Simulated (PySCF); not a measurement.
# C3H9Ga (SMILES C[CH2][GaH][CH3]) at 6 levels

Wanted: a comparison of 6 runs (HF/STO-3G, PBE0/6-31G, B3LYP/6-31G*, PBE0/def2-SVP, MP2/6-31G**) of C3H9Ga. 

Program for the calculation: PySCF 2.14.0.

## 1. Starting point

The species is C3H9Ga (13 atoms), meant as a singlet with charge 0. As SMILES, `C[CH2][GaH][CH3]`. Geometry: relaxed at PBE0-D4/def2-TZVP. This is one conformer, not always the lowest.

Bond lengths: C1–C2 1.524 Å, C2–Ga3 1.979 Å, Ga3–C4 1.972 Å, C1–H5 1.094 Å, C1–H6 1.095 Å, C1–H7 1.094 Å, C2–H8 1.097 Å, C2–H9 1.097 Å, Ga3–H10 1.581 Å, C4–H11 1.091 Å, C4–H12 1.094 Å, C4–H13 1.094 Å. Some angles: C1–C2–Ga3 115.8°, C2–Ga3–C4 121.8°, C1–C2–H8 110.8°, C1–C2–H9 110.8°, Ga3–C2–H8 107.1°, Ga3–C2–H9 107.1°, C2–C1–H5 111.7°, C2–C1–H6 112.1°, C2–C1–H7 111.7°, C2–Ga3–H10 119.2°.

## 2. Energy and gradient at HF/STO-3G (run 1)

Input file run.py:

```python
import pyscf.grad
from pyscf import gto

mol = gto.M(
    atom=[
    ('C', (-1.415100, 1.065900, 0.095900)),
    ('C', (-0.294200, 0.795600, 1.091900)),
    ('Ga', (1.080600, -0.503400, 0.508800)),
    ('C', (0.994000, -1.388600, -1.251100)),
    ('H', (-1.968400, 0.154600, -0.147400)),
    ('H', (-2.140500, 1.791000, 0.478300)),
    ('H', (-1.030600, 1.462400, -0.847900)),
    ('H', (0.228200, 1.724500, 1.351300)),
    ('H', (-0.699200, 0.431500, 2.044000)),
    ('H', (2.281800, -0.843200, 1.478300)),
    ('H', (0.128500, -1.077800, -1.838000)),
    ('H', (0.955800, -2.474300, -1.123600)),
    ('H', (1.899600, -1.172900, -1.825400)),
],
    basis='sto-3g',
    charge=0,
    max_memory=1860,
    spin=0,
    verbose=4,
)

calc0 = mol.RHF()
calc0.conv_tol = 1e-10
calc0.kernel()
if not calc0.converged:
    calc0 = calc0.newton().run(calc0.mo_coeff, calc0.mo_occ)

energy = calc0.e_tot
print(f'total energy: {energy:.8f} hartree')
grad = calc0.Gradients().kernel()
calc0.analyze()
```

The run is started by

```
$ OMP_NUM_THREADS=1 python run.py
```

What it wrote:

```text
PySCF version 2.14.0

[... 74 lines left out ...]
total energy: -2018.33191427 hartree
[... 17 lines left out ...]
DFT Exchange-Correlation Energy =      -93.451924221493755
[... 7 lines left out ...]
MO #6   energy= -11.0239240400862  occ= 2
[... 5 lines left out ...]
MO #12  energy= -3.87391918326971  occ= 2
[... 5 lines left out ...]
MO #18  energy= -0.505880732872915 occ= 2
[... 5 lines left out ...]
MO #24  energy= -0.334062425713612 occ= 2
[... 5 lines left out ...]
MO #30  energy= 0.190463308732578  occ= 0
[... 5 lines left out ...]
MO #36  energy= 0.729183517010775  occ= 0
[... 5 lines left out ...]
MO #42  energy= 0.803334329031969  occ= 0
[... 58 lines left out ...]
Dipole moment(X, Y, Z, Debye):  0.13427, -0.04893,  0.09060
```

It took 3.9 s on 1 thread of Intel Xeon at 2.70GHz, shared host; peak memory 0.12 GiB.

## 3. Energy and gradient at PBE0/6-31G (run 2)

Input file input.py:

```python
import pyscf.grad
from pyscf import gto, dft

mol = gto.Mole()
mol.atom = '''
C       -1.415100       1.065900       0.095900
C       -0.294200       0.795600       1.091900
Ga       1.080600      -0.503400       0.508800
C        0.994000      -1.388600      -1.251100
H       -1.968400       0.154600      -0.147400
H       -2.140500       1.791000       0.478300
H       -1.030600       1.462400      -0.847900
H        0.228200       1.724500       1.351300
H       -0.699200       0.431500       2.044000
H        2.281800      -0.843200       1.478300
H        0.128500      -1.077800      -1.838000
H        0.955800      -2.474300      -1.123600
H        1.899600      -1.172900      -1.825400
'''
mol.max_memory = 1860
mol.basis = '6-31g'
mol.verbose = 4
mol.build()

ks = dft.RKS(mol, xc='pbe0')
ks.grids.level = 5
ks.conv_tol = 1e-10
ks.kernel()
if not ks.converged:
    ks = ks.newton().run(ks.mo_coeff, ks.mo_occ)

e_final = ks.e_tot
print('Final energy', e_final)
grad = ks.Gradients().kernel()
ks.analyze()
```

The run is started by

```
$ OMP_NUM_THREADS=1 python input.py
```

What it wrote:

```text
PySCF version 2.14.0

[... 102 lines left out ...]
MO #2   energy= -45.9905659896299  occ= 2
[... 9 lines left out ...]
MO #12  energy= -3.76793187920176  occ= 2
[... 9 lines left out ...]
MO #22  energy= -0.439849813098751 occ= 2
[... 9 lines left out ...]
MO #32  energy= 0.0588601972093423 occ= 0
[... 9 lines left out ...]
MO #42  energy= 0.238971391081166  occ= 0
[... 9 lines left out ...]
MO #52  energy= 0.708894531275052  occ= 0
[... 9 lines left out ...]
MO #62  energy= 1.03190581349204   occ= 0
[... 9 lines left out ...]
MO #72  energy= 2.67137075732834   occ= 0
[... 88 lines left out ...]
Dipole moment(X, Y, Z, Debye): -0.45973,  0.14383, -0.34315
```

Run time: 41 s. Hardware: 1 thread of Intel Xeon at 2.70GHz, shared host; peak memory 0.72 GiB.

## 4. Energy and forces at B3LYP/6-31G(d) (spherical functions) (run 3)

Input file input.py:

```python
from pyscf import gto, dft

mol = gto.M(
    atom='''
C     -1.415100     1.065900     0.095900
C     -0.294200     0.795600     1.091900
Ga     1.080600    -0.503400     0.508800
C      0.994000    -1.388600    -1.251100
H     -1.968400     0.154600    -0.147400
H     -2.140500     1.791000     0.478300
H     -1.030600     1.462400    -0.847900
H      0.228200     1.724500     1.351300
H     -0.699200     0.431500     2.044000
H      2.281800    -0.843200     1.478300
H      0.128500    -1.077800    -1.838000
H      0.955800    -2.474300    -1.123600
H      1.899600    -1.172900    -1.825400
''',
    max_memory=1860,
    verbose=3,
    basis='6-31g*',
)

mf = dft.RKS(mol, xc='b3lyp')
mf.grids.level = 5
mf.conv_tol = 1e-10
mf.kernel()
if not mf.converged:
    mf = mf.newton().run(mf.mo_coeff, mf.mo_occ)

energy = mf.e_tot
print('E(%s) = %.9f' % ('B3LYP', energy))
grad = mf.nuc_grad_method().kernel()
mf.analyze()
```

The run is started by

```
$ OMP_NUM_THREADS=1 python input.py
```

What it wrote:

```text
converged SCF energy = -2044.34963053203
[... 13 lines left out ...]
MO #4   energy= -40.6812940106791  occ= 2
[... 10 lines left out ...]
MO #15  energy= -0.812726853599855 occ= 2
[... 10 lines left out ...]
MO #26  energy= -0.359344806441028 occ= 2
[... 10 lines left out ...]
MO #37  energy= 0.16304325298338   occ= 0
[... 10 lines left out ...]
MO #48  energy= 0.443932537603226  occ= 0
[... 10 lines left out ...]
MO #59  energy= 0.801588000777191  occ= 0
[... 10 lines left out ...]
MO #70  energy= 1.15461359528306   occ= 0
[... 10 lines left out ...]
MO #81  energy= 2.18194414683997   occ= 0
[... 10 lines left out ...]
MO #92  energy= 3.11106622833915   occ= 0
[... 14 lines left out ...]
Dipole moment(X, Y, Z, Debye): -0.48918,  0.16050, -0.35229
```

It took 54 s on 1 thread of Intel Xeon at 2.70GHz, shared host; peak memory 0.91 GiB.

Runs 4 to 5 aren't shown in full; the table further down has their settings and results.

## 5. Energy and gradient at MP2/6-31G(d,p) (spherical functions) (run 6)

Input file job.py:

```python
import pyscf.grad
from pyscf import gto, mp

mol = gto.M(
    atom='''
C     -1.415100     1.065900     0.095900
C     -0.294200     0.795600     1.091900
Ga     1.080600    -0.503400     0.508800
C      0.994000    -1.388600    -1.251100
H     -1.968400     0.154600    -0.147400
H     -2.140500     1.791000     0.478300
H     -1.030600     1.462400    -0.847900
H      0.228200     1.724500     1.351300
H     -0.699200     0.431500     2.044000
H      2.281800    -0.843200     1.478300
H      0.128500    -1.077800    -1.838000
H      0.955800    -2.474300    -1.123600
H      1.899600    -1.172900    -1.825400
''',
    spin=0,
    basis='6-31g**',
    verbose=4,
    max_memory=1860,
)

mf = mol.RHF()
mf.conv_tol = 1e-10
mf.kernel()
if not mf.converged:
    mf = mf.newton().run(mf.mo_coeff, mf.mo_occ)

pt = mp.MP2(mf, frozen=12).run()
e_tot = pt.e_tot
print(f'total energy: {e_tot:.8f} hartree')
grad = pt.Gradients().kernel()
dip = mf.dip_moment()
pop, q = mf.mulliken_pop()
```

The run is started by

```
$ OMP_NUM_THREADS=1 python job.py
```

What it wrote:

```text
PySCF version 2.14.0

[... 67 lines left out ...]
converged SCF energy = -2041.80339951085
[... 8 lines left out ...]
total energy: -2042.49574429 hartree
[... 8 lines left out ...]
Dipole moment(X, Y, Z, Debye): -0.34745,  0.12173, -0.23629
[... 133 lines left out ...]
charge of   12H =      0.12070
```

Run time: 59 s. Hardware: 1 thread of Intel Xeon at 2.70GHz, shared host; peak memory 1.8 GiB.

## 6. Overview of the runs

```
run                               level  integration grid  Cartesian functions   energy (Eh)  dipole moment (D) of the reference  HOMO energy (eV)  LUMO energy (eV)  wall time
  1                           HF/STO-3G                 –                   no  -2018.331914                                0.17             -6.75              5.18      3.9 s
  2                          PBE0/6-31G                 5                   no  -2043.808082                                0.59             -7.09             -0.82       41 s
  3  B3LYP/6-31G* (spherical functions)                 5                   no  -2044.349631                                0.62             -6.86             -1.13       54 s
  4  B3LYP/6-31G* (Cartesian functions)                 5                  yes  -2044.356771                                0.63             -6.85             -1.12       55 s
  5                       PBE0/def2-SVP                 5                   no  -2043.839870                                0.59             -7.21             -0.90       70 s
  6   MP2/6-31G** (spherical functions)                 –                   no  -2042.495744                                0.44            -10.01              1.74       59 s
```

## 7. Results

| quantity | value |
| --- | --- |
| run 6: total energy | -2042.49574 Eh |
| run 6: dipole moment (Hartree–Fock density) | 0.44 D |
| run 6: HOMO energy (Hartree–Fock orbitals) | -10.01 eV |
| run 6: LUMO energy (Hartree–Fock orbitals) | 1.74 eV |
| run 6: HOMO–LUMO gap (Hartree–Fock orbitals) | 11.75 eV |
| run 6: correlation energy (12 core orbitals frozen) | -692.3 mEh |
| run 6: largest force on an atom | 0.319 eV/Å |

**Reading.** Over runs 1, 2, 3, 4, 5 the dipole moment (its size) runs from 0.17 D (HF/STO-3G) to 0.63 D (B3LYP/6-31G*). The two ends differ in method and basis. The two dipoles point in opposite directions. Over runs 1, 2, 3, 4, 5 the HOMO–LUMO gap runs from 5.73 eV (B3LYP/6-31G*) to 11.93 eV (HF/STO-3G). Totals of different functionals can't be ranked against each other. In run 1 the basis is minimal, so the values are rough. All runs together took 4.7 min, the longest 70 s.
